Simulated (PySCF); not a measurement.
# C₃H₁₀Si₂: core binding energies at several levels of theory, part 4 of 4

PySCF 2.14.0. Atoms count from 0. The steps go on from the part before.

### Step 9. X-ray photoelectron lines: SCAN, non-relativistic

The job: settings as JSON, then the geometry in Å.

```
{"job": {"kind": "xps", "x2c": false}, "charge": 0, "multiplicity": 1}
C     -1.866413    -1.736088    -0.399474
C     -1.118920    -0.932929     0.366813
Si    -0.042784     0.449507    -0.296809
C     -0.398585     2.078867     0.580459
Si     2.214086    -0.124437     0.024809
H     -1.907575    -1.618265    -1.488433
H     -2.470856    -2.547508     0.021790
H     -1.122451    -1.107370     1.452031
H     -0.303848     0.575748    -1.767906
H     -1.448619     2.378687     0.440429
H      0.245203     2.882855     0.191064
H     -0.208443     1.986488     1.661186
H      2.480469    -0.330196     1.485519
H      2.569873    -1.385968    -0.696601
H      3.121281     0.966751    -0.456567
```

Level: delta-SCF UKS SCAN, pcX-2 on the ionised atom, pcseg-1 elsewhere, non-relativistic.

The log of the run:

```text
ground state, core basis on atom 0 (C), 159 functions
  cycle   1  E = -699.12866773  |g| = 5.12e-01
  cycle   2  E = -699.07002743  |g| = 6.66e-01
  cycle   3  E = -699.19933433  |g| = 6.72e-02
  cycle   4  E = -699.19989271  |g| = 5.91e-02
  cycle   5  E = -699.20082422  |g| = 1.08e-02
  cycle   6  E = -699.20086743  |g| = 2.04e-03
  cycle   7  E = -699.20086804  |g| = 5.34e-04
  cycle   8  E = -699.20087131  |g| = 3.05e-04
  E(ground) = -699.27007217 Eh
hole in C 1s of atom 0
  cycle   1  E = -687.95058498  |g| = 1.50e+00
  cycle   2  E = -686.49760260  |g| = 2.04e+00
  cycle   3  E = -688.34048936  |g| = 5.43e-01
  cycle   4  E = -688.45129967  |g| = 3.81e-01
  cycle   5  E = -688.53097783  |g| = 1.27e-01
  cycle   6  E = -688.53865156  |g| = 3.14e-02
  cycle   7  E = -688.53936058  |g| = 8.45e-03
  cycle   8  E = -688.53942588  |g| = 4.20e-03
  cycle   9  E = -688.53944344  |g| = 2.53e-03
  cycle  10  E = -688.53945262  |g| = 1.08e-03
  cycle  11  E = -688.53945399  |g| = 5.01e-04
  cycle  12  E = -688.53945357  |g| = 1.73e-04
  E(ion) = -688.60760565 Eh   <S^2> = 0.7916   hole on atom = 1.000   binding energy = 290.140 eV
ground state, core basis on atom 1 (C), 159 functions
  cycle   1  E = -699.20099809  |g| = 4.72e-02
  cycle   2  E = -699.20011398  |g| = 6.44e-02
  cycle   3  E = -699.20110241  |g| = 2.16e-02
  cycle   4  E = -699.20123527  |g| = 3.74e-03
  cycle   5  E = -699.20124104  |g| = 5.65e-04
  cycle   6  E = -699.20124217  |g| = 2.01e-04
  E(ground) = -699.27064938 Eh
hole in C 1s of atom 1
  cycle   1  E = -687.96111388  |g| = 1.51e+00
  cycle   2  E = -685.67647587  |g| = 2.19e+00
  cycle   3  E = -688.26235650  |g| = 6.18e-01
  cycle   4  E = -688.45551339  |g| = 4.23e-01
  cycle   5  E = -688.53183836  |g| = 1.79e-01
  cycle   6  E = -688.54840504  |g| = 2.46e-02
  cycle   7  E = -688.54888720  |g| = 9.31e-03
  cycle   8  E = -688.54902898  |g| = 5.20e-03
  cycle   9  E = -688.54910783  |g| = 3.79e-03
  cycle  10  E = -688.54916201  |g| = 2.10e-03
  cycle  11  E = -688.54917981  |g| = 1.05e-03
  cycle  12  E = -688.54918123  |g| = 5.44e-04
  cycle  13  E = -688.54918143  |g| = 2.36e-04
  E(ion) = -688.61708450 Eh   <S^2> = 0.8227   hole on atom = 1.000   binding energy = 289.898 eV
ground state, core basis on atom 2 (Si), 170 functions
  cycle   1  E = -699.23769472  |g| = 2.79e-02
  cycle   2  E = -699.23731845  |g| = 4.11e-02
  cycle   3  E = -699.23777526  |g| = 1.13e-02
  cycle   4  E = -699.23780738  |g| = 2.49e-03
  cycle   5  E = -699.23781138  |g| = 3.69e-04
  E(ground) = -699.26590830 Eh
hole in Si 1s of atom 2
  cycle   1  E = -630.48941031  |g| = 4.32e+00
  cycle   2  E = -630.41620116  |g| = 2.20e+00
  cycle   3  E = -630.93860299  |g| = 9.56e-01
  cycle   4  E = -631.42607992  |g| = 4.60e-01
  cycle   5  E = -631.52725991  |g| = 2.29e-01
  cycle   6  E = -631.55726304  |g| = 3.55e-02
  cycle   7  E = -631.55777382  |g| = 1.66e-02
  cycle   8  E = -631.55792789  |g| = 6.27e-03
  cycle   9  E = -631.55795231  |g| = 1.52e-03
  cycle  10  E = -631.55795353  |g| = 6.44e-04
  cycle  11  E = -631.55795405  |g| = 2.33e-04
  E(ion) = -631.59284799 Eh   <S^2> = 0.7525   hole on atom = 1.000   binding energy = 1841.478 eV
hole in Si 2p of atom 2
  cycle   1  E = -694.98003868  |g| = 1.23e+00
  cycle   2  E = -694.68383763  |g| = 1.22e+00
  cycle   3  E = -695.21860741  |g| = 3.92e-01
  cycle   4  E = -695.29536752  |g| = 1.99e-01
  cycle   5  E = -695.31504359  |g| = 7.26e-02
  cycle   6  E = -695.31816432  |g| = 1.65e-02
  cycle   7  E = -695.31830649  |g| = 6.20e-03
  cycle   8  E = -695.31833019  |g| = 1.53e-03
  cycle   9  E = -695.31833136  |g| = 9.39e-04
  cycle  10  E = -695.31833172  |g| = 1.58e-04
  E(ion) = -695.35826344 Eh   <S^2> = 0.7522   hole on atom = 1.002   binding energy = 106.332 eV
  2p3/2 = 106.116 eV   2p1/2 = 106.732 eV
ground state, core basis on atom 3 (C), 159 functions
  cycle   1  E = -699.19971429  |g| = 4.24e-02
  cycle   2  E = -699.19966736  |g| = 2.44e-02
  cycle   3  E = -699.19977589  |g| = 1.45e-02
  cycle   4  E = -699.19983487  |g| = 2.84e-03
  cycle   5  E = -699.19983520  |g| = 4.97e-04
  E(ground) = -699.26858826 Eh
hole in C 1s of atom 3
  cycle   1  E = -687.96932523  |g| = 1.50e+00
  cycle   2  E = -687.33461215  |g| = 1.76e+00
  cycle   3  E = -688.48707949  |g| = 3.44e-01
  cycle   4  E = -688.51431930  |g| = 2.15e-01
  cycle   5  E = -688.54025967  |g| = 7.70e-02
  cycle   6  E = -688.54330147  |g| = 2.65e-02
  cycle   7  E = -688.54367532  |g| = 6.20e-03
  cycle   8  E = -688.54369893  |g| = 2.51e-03
  cycle   9  E = -688.54370265  |g| = 8.29e-04
  cycle  10  E = -688.54370445  |g| = 3.71e-04
  E(ion) = -688.61113322 Eh   <S^2> = 0.7673   hole on atom = 1.000   binding energy = 290.004 eV
ground state, core basis on atom 4 (Si), 170 functions
  cycle   1  E = -699.23409116  |g| = 2.30e-02
  cycle   2  E = -699.23407675  |g| = 1.37e-02
  cycle   3  E = -699.23410167  |g| = 1.05e-02
  cycle   4  E = -699.23413207  |g| = 2.98e-03
  cycle   5  E = -699.23413317  |g| = 4.85e-04
  E(ground) = -699.26222667 Eh
hole in Si 1s of atom 4
  cycle   1  E = -630.48847157  |g| = 4.32e+00
  cycle   2  E = -630.50357011  |g| = 2.13e+00
  cycle   3  E = -631.07858134  |g| = 8.14e-01
  cycle   4  E = -631.47417583  |g| = 3.42e-01
  cycle   5  E = -631.53115295  |g| = 1.88e-01
  cycle   6  E = -631.54949657  |g| = 7.27e-02
  cycle   7  E = -631.55202931  |g| = 2.44e-02
  cycle   8  E = -631.55237726  |g| = 5.40e-03
  cycle   9  E = -631.55239369  |g| = 2.44e-03
  cycle  10  E = -631.55239565  |g| = 7.08e-04
  cycle  11  E = -631.55239698  |g| = 2.79e-04
  E(ion) = -631.58743846 Eh   <S^2> = 0.7527   hole on atom = 1.000   binding energy = 1841.525 eV
hole in Si 2p of atom 4
  cycle   1  E = -694.97823517  |g| = 1.22e+00
  cycle   2  E = -694.81963706  |g| = 1.09e+00
  cycle   3  E = -695.26033887  |g| = 2.69e-01
  cycle   4  E = -695.30183463  |g| = 1.30e-01
  cycle   5  E = -695.30869921  |g| = 7.32e-02
  cycle   6  E = -695.31171774  |g| = 2.20e-02
  cycle   7  E = -695.31198300  |g| = 4.36e-03
  cycle   8  E = -695.31199615  |g| = 1.30e-03
  cycle   9  E = -695.31199595  |g| = 5.14e-04
  cycle  10  E = -695.31199720  |g| = 3.14e-04
  E(ion) = -695.35204069 Eh   <S^2> = 0.7528   hole on atom = 1.002   binding energy = 106.402 eV
  2p3/2 = 106.208 eV   2p1/2 = 106.824 eV
```

It took 54 s on 1 thread of Arm Neoverse V1, shared host; peak memory 0.67 GiB.

Binding energies by hole, beside the orbital energy of the ground state; the difference holds orbital relaxation and, for a density functional, its self-interaction error:

| hole | stands for | environment | ΔSCF (eV; 2p as the shell's mean) | −ε (eV) | ⟨S²⟩ |
| --- | --- | --- | --- | --- | --- |
| C1s on C0 | C0 | terminal =CH2 carbon | 290.14 | 273.8 | 0.792 |
| C1s on C1 | C1 | alkene CH | 289.90 | 273.5 | 0.823 |
| Si1s on Si2 | Si2 | silicon bonded to 2 C, Si, H | 1841.48 | 1788.9 | 0.752 |
| Si2p on Si2 | Si2 | silicon bonded to 2 C, Si, H | 106.32 | 96.0 | 0.752 |
| C1s on C3 | C3 | methyl carbon bonded to Si | 290.00 | 273.3 | 0.767 |
| Si1s on Si4 | Si4 | silicon bonded to Si, 3 H | 1841.52 | 1788.9 | 0.753 |
| Si2p on Si4 | Si4 | silicon bonded to Si, 3 H | 106.41 | 95.9 | 0.753 |

With the spin-orbit splitting: Si2 2p3/2 106.12, 2p1/2 106.73 eV; Si4 2p3/2 106.21, 2p1/2 106.82 eV. The table gives each 2p level as the mean over the whole 2p shell (two parts 2p3/2, one part 2p1/2), which differs a little from the single hole in the log.

### Step 10. Summary of results

What follows sums up all 4 parts.

| quantity | value |
| --- | --- |
| C1s binding energies, SCAN/pcX-2 | C0 290.24, C3 290.11, C1 290.00 eV |
| Si1s binding energies, SCAN/pcX-2 | Si4 1845.87, Si2 1845.83 eV |
| Si2p binding energies, SCAN/pcX-2 | Si4 106.37, Si2 106.28 eV |
| C1s binding energies, B3LYP/pcX-2 | C0 290.40, C3 290.18, C1 290.09 eV |
| Si1s binding energies, B3LYP/pcX-2 | Si4 1844.50, Si2 1844.47 eV |
| Si2p binding energies, B3LYP/pcX-2 | Si4 106.33, Si2 106.26 eV |
| C1s binding energies, PBE0/pcX-2 | C0 289.85, C3 289.65, C1 289.59 eV |
| Si1s binding energies, PBE0/pcX-2 | Si4 1843.68, Si2 1843.67 eV |
| Si2p binding energies, PBE0/pcX-2 | Si4 106.02, Si2 105.97 eV |
| C1s binding energies, PBE/pcX-2 | C0 289.43, C3 289.29, C1 289.22 eV |
| Si1s binding energies, PBE/pcX-2 | Si4 1842.56, Si2 1842.54 eV |
| Si2p binding energies, PBE/pcX-2 | Si4 105.71, Si2 105.65 eV |
| Si1s binding energies, HF/pcX-2 | Si4 1846.70, Si2 1846.63 eV |
| Si2p binding energies, HF/pcX-2 | Si4 105.78, Si2 105.68 eV |
| C1s binding energies, HF/pcX-2 (standing for 1 of 3 atoms) | C3 289.91 eV |
| C1s binding energies, SCAN/pcX-1 | C0 290.26, C3 290.11, C1 290.01 eV |
| Si1s binding energies, SCAN/pcX-1 | Si4 1845.90, Si2 1845.89 eV |
| Si2p binding energies, SCAN/pcX-1 | Si4 106.47, Si2 106.45 eV |
| C1s binding energies, SCAN/def2-TZVP | C0 290.66, C3 290.53, C1 290.43 eV |
| Si1s binding energies, SCAN/def2-TZVP | Si4 1849.73, Si2 1849.65 eV |
| Si2p binding energies, SCAN/def2-TZVP | Si4 106.64, Si2 106.52 eV |
| C1s binding energies, SCAN/pcX-2, non-relativistic | C0 290.14, C3 290.00, C1 289.90 eV |
| Si1s binding energies, SCAN/pcX-2, non-relativistic | Si4 1841.52, Si2 1841.48 eV |
| Si2p binding energies, SCAN/pcX-2, non-relativistic | Si4 106.41, Si2 106.32 eV |

What this shows: At SCAN/pcX-2: the Si1s levels computed lie within 0.04 eV of one another, too close to rank. At PBE0/pcX-2: The C1s levels kept as sound span 0.27 eV, from C1 (alkene CH) up to C0 (terminal =CH2 carbon). At PBE0/pcX-2: the Si1s levels computed lie within 0.01 eV of one another, too close to rank. At PBE/pcX-2: The C1s levels kept as sound span 0.21 eV, from C1 (alkene CH) up to C0 (terminal =CH2 carbon). At PBE/pcX-2: the Si1s levels computed lie within 0.02 eV of one another, too close to rank. At HF/pcX-2: Si4 (silicon bonded to Si, 3 H) binds its Si2p electron 0.10 eV more tightly than Si2 (silicon bonded to 2 C, Si, H). At SCAN/def2-TZVP: C0 (terminal =CH2 carbon) binds its C1s electron 0.23 eV more tightly than C1 (alkene CH). At SCAN/def2-TZVP: the Si1s levels computed lie within 0.08 eV of one another, too close to rank.
